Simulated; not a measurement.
# TaTe: one candidate structure, part 3 of 4

Aim: relax TaTe from this start, litharge type (P4/nmm, No. 129), and see where it ends.

DFT PBE, scalar-relativistic, plane waves, PAW.

### 4 Coarse relaxation (candidate A)


File input.yaml:

```yaml
crystal:
  lattice:
    - [4.8296795196, 0.0, 0.0]
    - [0.0, 4.8296795196, 0.0]
    - [0.0, 0.0, 3.4311701877]
  atoms:
    - { symbol: Ta, position: [0.0, 0.5, 0.5168308391] }
    - { symbol: Ta, position: [0.5, 0.0, 0.4831691609] }
    - { symbol: Te, position: [0.0, 0.0, 0.0] }
    - { symbol: Te, position: [0.5, 0.5, 0.0] }
basis:
  ecutwfc: 420
kpoints:
  mp_grid: { grid: [4, 4, 6] }
hamiltonian:
  xc: pbe
scf:
  occupations: { method: gaussian, width: 0.1 }
  lower_state_search: "off"
output:
  forces: true
  stress: true
  eigenvalues: true
relax:
  adjacent_minimum: "off"
  f_tol: 0.04
  max_steps: 70
  cell: { stress_tol: 0.4 }
```

Run with:

```
dft run input.yaml --threads 1 --pin off --max-ram 2560MiB --backend cpu --events-out ev --progress --plain --runs-dir out
```

The program printed:

```text
Warning: RAYON_NUM_THREADS=1 ignored (pool sized by the plan → 1); use --threads N
Engine: dft, x86_64-unknown-linux-gnu
Pseudopotentials: kind: paw
Pseudopotential: Ta, paw, valence charge 13, recommended cutoff 420 eV (normal), Ta.paw
Pseudopotential: Te, paw, valence charge 16, recommended cutoff 420 eV (normal), Te.paw
Functional definition: PBE
  parameter kappa = 0.804
  parameter beta = 0.06672455060314922
  exchange = pbe_x(kappa = kappa, mu = beta*pi^2/3)
  correlation = pbe_c(beta = beta)
Crystal: 4 atoms, lattice volume = 80.035 Å³
Basis set: ecut = 420 eV, 1535 PW (Γ), exchange–correlation on 72×72×48 points (8 copies of the dense FFT grid, shifted against one another)
Bands: 35, of which v1, the nominal top of the filled ones, is band 29 counted from 1 (28 counted from 0)
Symmetry: 16 space group operations
Space group: P4/nmm (ITA 129), of the structure as read, at distance tolerance 4.3e-5 Å
k-points: 24 of 96
Non-local potential: Ta, projectors of the file, l = 0: 3, l = 1: 2, l = 2: 2, l = 3: 1
Non-local potential: Te, projectors of the file, l = 0: 2, l = 1: 2, l = 2: 2, l = 3: 2
PAW form: soft (Blöchl's): semilocal exchange-correlation on the pseudo side does not see the compensation charge
PAW one-centre angular grid: Ta, 590 points (default); XC on 64 Gauss nodes
PAW one-centre angular grid: Te, 590 points (default); XC on 64 Gauss nodes
Initial density: superposition of atomic densities (neutral atoms: chi_scale 0, normalization atom), corrected by the library's trained network
Initial wavefunctions: pseudopotential atomic-orbital guess
Functional: x = pbe(κ = 0.804, μ = 0.2195149727645171), c = pbe(β = 0.06672455060314922)
SCF iter   1: F=—  HF=-33823.629004 eV  |F-HF|=—  |Δ(HF+E_count)|=         —  Δρ=3.00e-3  dr2=5.13e-3  ethr=1.77e-3  ⟨swp⟩=6.2  Hψ=3461  notcnv=0
preconditioner: auto → Kerker (q_TF=auto, 2.586 Å⁻¹)  [metal: Δε(μ)=0.039 eV  Ē_g=7.176 eV  σ=0.100 eV  W_gap=0.21  n_scr=18 (ndim 8)  ℏωp=19.5 eV  f_vac=0.000  D(μ)=3.67/eV (n_scr^D=30)]
SCF iter   2: F=—  HF=-33823.629232 eV  |F-HF|=—  |Δ(HF+E_count)|=   2.28e-4  Δρ=1.81e-3  dr2=2.03e-3  ethr=8.84e-6  ⟨swp⟩=2.0  Hψ=1417  notcnv=0
SCF iter   3: F=—  HF=-33823.629759 eV  |F-HF|=—  |Δ(HF+E_count)|=   5.27e-4  Δρ=5.15e-4  dr2=2.26e-4  ethr=3.49e-6  ⟨swp⟩=2.0  Hψ=1442  notcnv=0
SCF iter   4: F=—  HF=-33823.629656 eV  |F-HF|=—  |Δ(HF+E_count)|=   1.03e-4  Δρ=2.45e-4  dr2=2.40e-5  ethr=3.90e-7  ⟨swp⟩=2.0  Hψ=1441  notcnv=0
SCF iter   5: F=—  HF=-33823.629622 eV  |F-HF|=—  |Δ(HF+E_count)|=   3.41e-5  Δρ=4.59e-5  dr2=1.38e-6  ethr=4.13e-8  ⟨swp⟩=2.0  Hψ=1456  notcnv=0
SCF iter   6: F=—  HF=-33823.629620 eV  |F-HF|=—  |Δ(HF+E_count)|=   1.36e-6  Δρ=1.46e-5  dr2=1.24e-7  ethr=2.39e-9  ⟨swp⟩=2.0  Hψ=1421  notcnv=0
SCF iter   7: F=-33823.629620 eV  HF=-33823.629620 eV  |F-HF|=1.43e-8  |Δ(HF+E_count)|=   1.03e-7  Δρ=4.38e-6  dr2=8.92e-9  ethr=1.72e-10  ⟨swp⟩=6.7  Hψ=2948  notcnv=0
SCF 1 converged in 7 iterations: F = -33823.629620 eV  dr2 = 8.92e-9
relax step   1: F+E_penalty+E_count = -33823.62962032 eV  Δ(F+E_penalty+E_count) = +0.000e0 eV  max|allowed force component| = 2.109e-1 eV/Å  Δτ_max = 0.0000 Å  P = -0.024 GPa  Ω = 80.035 Å³  (7 SCF iters, dr2 threshold 1.00e-7 eV, accepted)
Crystal: 4 atoms, lattice volume = 79.782 Å³
Basis set: ecut = 420 eV, 1519 PW (Γ), exchange–correlation on 72×72×48 points (8 copies of the dense FFT grid, shifted against one another)
Initial density: handed on by an earlier stage of this run
Initial wavefunctions: those handed on with the density
iter 1 solved again at ethr=3.72e-5 eV; its pass at ethr=3.10e-3 eV (dr2=2.16e-2 eV) is discarded
SCF iter   1: F=—  HF=-33823.646505 eV  |F-HF|=—  |Δ(HF+E_count)|=         —  Δρ=5.78e-3  dr2=2.16e-2  ethr=3.72e-5  ⟨swp⟩=1.8  Hψ=3689  notcnv=0
preconditioner: auto → Kerker (q_TF=auto, 2.587 Å⁻¹)  [metal: Δε(μ)=0.012 eV  Ē_g=7.188 eV  σ=0.100 eV  W_gap=0.07  n_scr=18 (ndim 8)  ℏωp=19.5 eV  f_vac=0.000  D(μ)=3.39/eV (n_scr^D=30)]
SCF iter   2: F=—  HF=-33823.642827 eV  |F-HF|=—  |Δ(HF+E_count)|=   3.68e-3  Δρ=3.48e-3  dr2=8.46e-3  ethr=3.72e-5  ⟨swp⟩=1.0  Hψ=840  notcnv=0
SCF iter   3: F=—  HF=-33823.640473 eV  |F-HF|=—  |Δ(HF+E_count)|=   2.35e-3  Δρ=3.38e-4  dr2=3.92e-5  ethr=1.46e-5  ⟨swp⟩=2.0  Hψ=1142  notcnv=0
SCF iter   4: F=—  HF=-33823.640476 eV  |F-HF|=—  |Δ(HF+E_count)|=   2.73e-6  Δρ=4.32e-5  dr2=1.62e-6  ethr=6.76e-8  ⟨swp⟩=2.3  Hψ=1299  notcnv=0
iter 5 did not close the SCF: its close was put off for the readings that it lacked (scf_convergence_deferred on its scf_iter line)
SCF iter   5: F=-33823.640476 eV  HF=-33823.640476 eV  |F-HF|=2.61e-8  |Δ(HF+E_count)|=   9.10e-8  Δρ=9.51e-6  dr2=7.66e-8  ethr=2.79e-9  ⟨swp⟩=2.3  Hψ=1140  notcnv=0
SCF iter   6: F=-33823.640476 eV  HF=-33823.640476 eV  |F-HF|=4.68e-9  |Δ(HF+E_count)|=   4.44e-9  Δρ=2.26e-6  dr2=4.94e-9  ethr=1.32e-10  ⟨swp⟩=2.8  Hψ=3129  notcnv=0
SCF 2 converged in 6 iterations: F = -33823.640476 eV  dr2 = 4.94e-9
relax step   2: F+E_penalty+E_count = -33823.64047604 eV  Δ(F+E_penalty+E_count) = -1.086e-2 eV  max|allowed force component| = 5.874e-2 eV/Å  Δτ_max = 0.0750 Å  P = +0.245 GPa  Ω = 79.782 Å³  energy of the carried Pulay correction = +7.195e-5 eV  (6 SCF iters, dr2 threshold 4.00e-7 eV, accepted)
Crystal: 4 atoms, lattice volume = 80.120 Å³
iter 1 solved again at ethr=2.13e-6 eV; its pass at ethr=3.10e-3 eV (dr2=1.23e-3 eV) is discarded
SCF iter   1: F=—  HF=-33823.641480 eV  |F-HF|=—  |Δ(HF+E_count)|=         —  Δρ=1.28e-3  dr2=1.23e-3  ethr=2.13e-6  ⟨swp⟩=2.2  Hψ=3850  notcnv=0
preconditioner: auto → Kerker (q_TF=auto, 2.585 Å⁻¹)  [metal: Δε(μ)=0.089 eV  Ē_g=7.179 eV  σ=0.100 eV  W_gap=0.42  n_scr=18 (ndim 8)  ℏωp=19.5 eV  f_vac=0.000  D(μ)=3.50/eV (n_scr^D=30)]
SCF iter   2: F=—  HF=-33823.641267 eV  |F-HF|=—  |Δ(HF+E_count)|=   2.13e-4  Δρ=7.67e-4  dr2=4.65e-4  ethr=2.12e-6  ⟨swp⟩=1.0  Hψ=840  notcnv=0
SCF iter   3: F=—  HF=-33823.641128 eV  |F-HF|=—  |Δ(HF+E_count)|=   1.40e-4  Δρ=8.15e-5  dr2=4.40e-6  ethr=8.02e-7  ⟨swp⟩=2.0  Hψ=1093  notcnv=0
SCF iter   4: F=—  HF=-33823.641131 eV  |F-HF|=—  |Δ(HF+E_count)|=   2.92e-6  Δρ=2.07e-5  dr2=2.54e-7  ethr=7.59e-9  ⟨swp⟩=2.5  Hψ=1512  notcnv=0
iter 5 did not close the SCF: its close was put off for the readings that it lacked (scf_convergence_deferred on its scf_iter line)
SCF iter   5: F=-33823.641130 eV  HF=-33823.641130 eV  |F-HF|=3.61e-9  |Δ(HF+E_count)|=   5.50e-8  Δρ=5.27e-6  dr2=1.90e-8  ethr=4.38e-10  ⟨swp⟩=2.0  Hψ=1462  notcnv=0
SCF iter   6: F=-33823.641130 eV  HF=-33823.641130 eV  |F-HF|=4.58e-10  |Δ(HF+E_count)|=  1.02e-10  Δρ=1.01e-6  dr2=1.03e-9  ethr=3.27e-11  ⟨swp⟩=2.4  Hψ=2409  notcnv=0
SCF 3 converged in 6 iterations: F = -33823.641130 eV  dr2 = 1.03e-9
relax step   3: F+E_penalty+E_count = -33823.64113050 eV  Δ(F+E_penalty+E_count) = -6.545e-4 eV  max|allowed force component| = 5.158e-3 eV/Å  Δτ_max = 0.0156 Å  P = -0.396 GPa  Ω = 80.120 Å³  energy of the carried Pulay correction = -2.413e-5 eV  (6 SCF iters, dr2 threshold 2.16e-7 eV, accepted)
Crystal: 4 atoms, lattice volume = 79.894 Å³
iter 1 solved again at ethr=2.41e-7 eV; its pass at ethr=3.10e-3 eV (dr2=1.40e-4 eV) is discarded
SCF iter   1: F=—  HF=-33823.641659 eV  |F-HF|=—  |Δ(HF+E_count)|=         —  Δρ=3.19e-4  dr2=1.59e-4  ethr=2.41e-7  ⟨swp⟩=2.2  Hψ=3771  notcnv=0
preconditioner: auto → Kerker (q_TF=auto, 2.586 Å⁻¹)  [metal: Δε(μ)=0.085 eV  Ē_g=7.190 eV  σ=0.100 eV  W_gap=0.40  n_scr=18 (ndim 8)  ℏωp=19.5 eV  f_vac=0.000  D(μ)=3.44/eV (n_scr^D=30)]
SCF iter   2: F=—  HF=-33823.641633 eV  |F-HF|=—  |Δ(HF+E_count)|=   2.61e-5  Δρ=1.92e-4  dr2=5.96e-5  ethr=2.41e-7  ⟨swp⟩=1.5  Hψ=868  notcnv=0
SCF iter   3: F=—  HF=-33823.641614 eV  |F-HF|=—  |Δ(HF+E_count)|=   1.91e-5  Δρ=3.27e-5  dr2=1.21e-6  ethr=1.03e-7  ⟨swp⟩=2.0  Hψ=1060  notcnv=0
iter 4 did not close the SCF: its close was put off for the readings that it lacked (scf_convergence_deferred on its scf_iter line)
SCF iter   4: F=-33823.641614 eV  HF=-33823.641614 eV  |F-HF|=3.91e-8  |Δ(HF+E_count)|=   3.80e-7  Δρ=1.01e-5  dr2=7.83e-8  ethr=2.08e-9  ⟨swp⟩=2.4  Hψ=1475  notcnv=0
iter 5 did not close the SCF: its close was put off for the readings that it lacked (scf_convergence_deferred on its scf_iter line)
SCF iter   5: F=-33823.641614 eV  HF=-33823.641614 eV  |F-HF|=2.32e-9  |Δ(HF+E_count)|=   1.80e-8  Δρ=2.20e-6  dr2=4.65e-9  ethr=1.35e-10  ⟨swp⟩=2.2  Hψ=1208  notcnv=0
SCF iter   6: F=-33823.641614 eV  HF=-33823.641614 eV  |F-HF|=4.37e-11  |Δ(HF+E_count)|=  4.00e-10  Δρ=3.83e-7  dr2=1.25e-10  ethr=8.02e-12  ⟨swp⟩=1.4  Hψ=2090  notcnv=0
SCF 4 converged in 6 iterations: F = -33823.641614 eV  dr2 = 1.25e-10
relax step   4: F+E_penalty+E_count = -33823.64161355 eV  Δ(F+E_penalty+E_count) = -4.831e-4 eV  max|allowed force component| = 5.992e-4 eV/Å  Δτ_max = 0.0015 Å  P = +0.016 GPa  Ω = 79.894 Å³  energy of the carried Pulay correction = +3.998e-5 eV  (6 SCF iters, dr2 threshold 4.00e-7 eV, accepted)
Initial wavefunctions: pseudopotential atomic-orbital guess (no wavefunctions were taken with the density)
iter 1 solved again at ethr=1.04e-7 eV; its pass at ethr=3.10e-3 eV (dr2=6.04e-5 eV) is discarded
SCF iter   1: F=—  HF=-33823.641557 eV  |F-HF|=—  |Δ(HF+E_count)|=         —  Δρ=5.51e-6  dr2=2.66e-9  ethr=1.04e-7  ⟨swp⟩=3.1  Hψ=5432  notcnv=0
eigensolver tolerance schedule: the retry pair's looser diagonalisation over-reported the residual by 22672.02 of it (diagonalisation noise at 3.19 of the residual, at the tolerance the schedule requests for it); recorded, not acted on — ethr = c·dr2/N_el stays at c = 1.0e-1
preconditioner: auto → Kerker (q_TF=auto, 2.586 Å⁻¹)  [metal: Δε(μ)=0.085 eV  Ē_g=7.193 eV  σ=0.100 eV  W_gap=0.40  n_scr=18 (ndim 8)  ℏωp=19.5 eV  f_vac=0.000  D(μ)=3.46/eV (n_scr^D=30)]
SCF iter   2: F=—  HF=-33823.641559 eV  |F-HF|=—  |Δ(HF+E_count)|=   2.32e-6  Δρ=3.13e-6  dr2=8.95e-10  ethr=4.59e-12  ⟨swp⟩=3.5  Hψ=2240  notcnv=0
iter 3 did not close the SCF: its close was put off for the readings that it lacked (scf_convergence_deferred on its scf_iter line)
SCF iter   3: F=-33823.641559 eV  HF=-33823.641559 eV  |F-HF|=3.78e-10  |Δ(HF+E_count)|=   2.66e-9  Δρ=6.29e-7  dr2=1.80e-10  ethr=1.54e-12  ⟨swp⟩=2.0  Hψ=1488  notcnv=0
iter 4 did not close the SCF: its close was put off for the readings that it lacked (scf_convergence_deferred on its scf_iter line)
SCF iter   4: F=-33823.641559 eV  HF=-33823.641559 eV  |F-HF|=4.37e-11  |Δ(HF+E_count)|=  1.75e-10  Δρ=2.06e-7  dr2=2.55e-11  ethr=1.00e-12  ⟨swp⟩=2.0  Hψ=1224  notcnv=0
iter 5 did not close the SCF: its close was put off for the readings that it lacked (scf_convergence_deferred on its scf_iter line)
SCF iter   5: F=-33823.641559 eV  HF=-33823.641559 eV  |F-HF|=7.28e-12  |Δ(HF+E_count)|=  7.28e-12  Δρ=2.54e-8  dr2=5.09e-13  ethr=1.00e-12  ⟨swp⟩=1.0  Hψ=840  notcnv=0
iter 6 did not close the SCF: its close was put off for the readings that it lacked (scf_convergence_deferred on its scf_iter line)
SCF iter   6: F=-33823.641559 eV  HF=-33823.641559 eV  |F-HF|=7.28e-12  |Δ(HF+E_count)|=    0.00e0  Δρ=7.20e-9  dr2=7.01e-14  ethr=1.00e-12  ⟨swp⟩=1.0  Hψ=840  notcnv=0
SCF iter   7: F=-33823.641559 eV  HF=-33823.641559 eV  |F-HF|=0.00e0  |Δ(HF+E_count)|=  7.28e-12  Δρ=3.06e-9  dr2=7.55e-15  ethr=1.00e-12  ⟨swp⟩=1.3  Hψ=1825  notcnv=0
SCF 5 converged in 7 iterations: F = -33823.641559 eV  dr2 = 7.55e-15
relax step   5: F+E_penalty+E_count = -33823.64155884 eV  Δ(F+E_penalty+E_count) = +5.471e-5 eV  max|allowed force component| = 6.020e-4 eV/Å  Δτ_max = 0.0000 Å  P = +0.016 GPa  Ω = 79.894 Å³  stress off target by 1.68e-2 GPa  SCF on the basis re-selected at this cell (its energy is not comparable with the rows above)  (7 SCF iters)
basis re-selected at this cell: Δ(F+E_penalty+E_count) = +5.471e-5 eV, ΔP = -0.000 GPa vs the last step (what re-selecting the basis moved, of the pressure what is left beyond the Pulay correction that the steps carried, after the strain that the cell walked since its last selection, with what the two solves' SCF thresholds leave and, on support functions, any second-order correction that the steps lacked; it is no measure of the basis error at this ecutwfc). This SCF's stress stands 1.68e-2 GPa from its target on what of the cell is left free (relax.cell.stress_tol is 4.00e-1 GPa) and its largest allowed force component is 6.02e-4 eV/Å (relax.f_tol is 4.00e-2 eV/Å): within both
SCF converged after 7 iterations
Free energy (F): -33823.641559 eV
Harris-Foulkes:  -33823.641559 eV  (|F-HF|=0.00e0)
Internal energy: -33823.624283 eV  (E = F + TS)
E sigma→0 (E₀):  -33823.632921 eV
Entropy (-TS):   -0.017276 eV (-4.319 meV/atom)
Fermi energy:    18.114633 eV
--- Per-component energies (eV) ---
  E_band       = -518.713193
  E_kinetic    = 1099.032683
  E_local      = -2660.238588  (includes V_loc(G=0)·N_el)
  E_nonlocal   = -591.106818
  E_hartree    = 1621.484451
  E_xc         = -687.951640
  E_vxc        = -620.188348  (∫ρ·V_xc dr)
  E_paw        = -26120.136090  (= ΣΔE_a)
  E_vpaw       = -989.180963  (= ΣTr[D̂ρ^β])
  E_aug_tail   = -0.000057  (compensation charges beyond the density's cutoff)
  E_ewald      = -6484.708225
  E_smearing   = -0.017276  (= −TS)
  E_closure    = 0.000000  (closes the sum)
  Σ components = -33823.641559   (vs F -33823.641559, Δ=0.00e0)
--- Forces (eV/Å), atoms counted from 1 ---
  atom   1  Ta    -0.00000000     0.00000000     0.00060203
  atom   2  Ta     0.00000000     0.00000000    -0.00060203
  atom   3  Te     0.00000000     0.00000000     0.00000000
  atom   4  Te    -0.00000000     0.00000000    -0.00000000
  max |Σ_I F_I| component: 8.47e-22 eV/Å
--- Stress (GPa, compression-positive) ---
        0.015459      -0.000000       0.000000
       -0.000000       0.015459       0.000000
        0.000000       0.000000       0.016813
  P = ⅓ Tr σ = 0.0159 GPa (0.159 kbar)
--- Band table (eV; the first three rows and the last of 24) ---
  k-point 0: bands = ["-50.3992", "-50.3897", "-19.8375", "-19.8361", "-19.8244", "-19.8211", "-19.8186", "-19.8186", "-19.8108", "-19.8108", "-19.8076", "-19.7892", "-16.9814", "-16.9814", "-16.8578", "-16.8455", "-16.8455", "-16.8293", "3.1713", "5.8088", "12.1591", "12.1591", "14.6882", "15.2335", "15.2488", "16.4853", "16.6468", "16.6468", "17.7419", "17.7419", "18.4543", "19.4468", "19.4468", "19.4554", "19.5108"]
  k-point 1: bands = ["-50.3981", "-50.3887", "-19.8358", "-19.8308", "-19.8279", "-19.8242", "-19.8242", "-19.8145", "-19.8145", "-19.8140", "-19.8073", "-19.7891", "-16.9716", "-16.9716", "-16.8949", "-16.8576", "-16.8393", "-16.8393", "3.5178", "6.1147", "11.9328", "11.9328", "13.3596", "15.3893", "15.4194", "15.5593", "16.1273", "16.1273", "17.1299", "18.1202", "18.1202", "19.5532", "20.2311", "20.2311", "21.2644"]
  k-point 2: bands = ["-50.3960", "-50.3866", "-19.8353", "-19.8353", "-19.8353", "-19.8349", "-19.8218", "-19.8218", "-19.8174", "-19.8068", "-19.7998", "-19.7889", "-16.9681", "-16.9520", "-16.9520", "-16.9136", "-16.8271", "-16.8271", "4.4158", "6.9398", "10.7329", "11.5276", "11.5276", "12.7274", "15.4101", "15.4101", "15.8159", "17.3671", "18.9352", "18.9990", "18.9990", "19.6406", "21.3310", "21.7684", "21.8620"]
  k-point 23: bands = ["-50.3902", "-50.3902", "-19.8268", "-19.8268", "-19.8209", "-19.8209", "-19.8178", "-19.8178", "-19.8155", "-19.8155", "-19.7922", "-19.7922", "-16.9829", "-16.9829", "-16.9818", "-16.9818", "-16.8185", "-16.8185", "5.7493", "5.7493", "12.1138", "12.1138", "12.1733", "12.1733", "14.6460", "14.6460", "17.8139", "17.8139", "17.8404", "17.8404", "18.5720", "18.5720", "19.5511", "19.5511", "21.1571"]
--- Relaxed structure (4 steps of the walk, 4 accepted, 1 SCFs on fresh bases) ---
  F+E_penalty+E_count = -33823.64155884 eV   max|allowed force component| = 6.020e-4 eV/Å   (the final SCF, on the basis selected at the relaxed cell)
  cell:  # Å, volume = 79.8941 Å³
    - [4.821319545086912, 5.396007096932676e-35, 0.0]
    - [5.396007096932676e-35, 4.821319545086912, 0.0]
    - [0.0, 0.0, 3.4370257861836717]
  atoms:
    - { symbol: Ta, position: [2.0113726543909337e-35, 0.5, 0.49994607491765314] }
    - { symbol: Ta, position: [0.5, -6.681911775230489e-52, 0.500053925082347] }
    - { symbol: Te, position: [-2.023055360999207e-35, 3.217223493417518e-86, -1.3155565186882686e-36] }
    - { symbol: Te, position: [0.5, 0.5, 4.3851883956275616e-37] }
```

Wall time 12 s (1 thread of Intel Xeon 6975P-C (Granite Rapids), shared host); peak memory 0.44 GiB.

The steps of the relaxation:

| step | E - E(step 1) (eV/cell) | largest force component (eV/Å) | pressure (GPa) | volume (Å³) |
| --- | --- | --- | --- | --- |
| 1 | 0.0000 | 0.2109 | -0.02 | 80.03 |
| 2 | -0.0109 | 0.0587 | 0.24 | 79.78 |
| 3 | -0.0115 | 0.0052 | -0.40 | 80.12 |
| 4 | -0.0120 | 0.0006 | 0.02 | 79.89 |
| 5 | -0.0119 | 0.0006 | 0.02 | 79.89 |

Step 1 is the start. Step 5 repeats the geometry before it on a plane-wave basis chosen anew for that cell, so its energy need not be comparable with the rows above.

|  | before | after | change |
| --- | --- | --- | --- |
| a (Å) | 4.830 | 4.821 | -0.2 % |
| b (Å) | 4.830 | 4.821 | -0.2 % |
| c (Å) | 3.431 | 3.437 | +0.2 % |
| volume (Å³/atom) | 20.01 | 19.97 | -0.2 % |
| shortest distance (Å) | 2.929 | 2.960 | +1.1 % |
| space group (0.01 Å) | P4/nmm | P4/mmm | changed |

(Continued in part 4 of 4.)
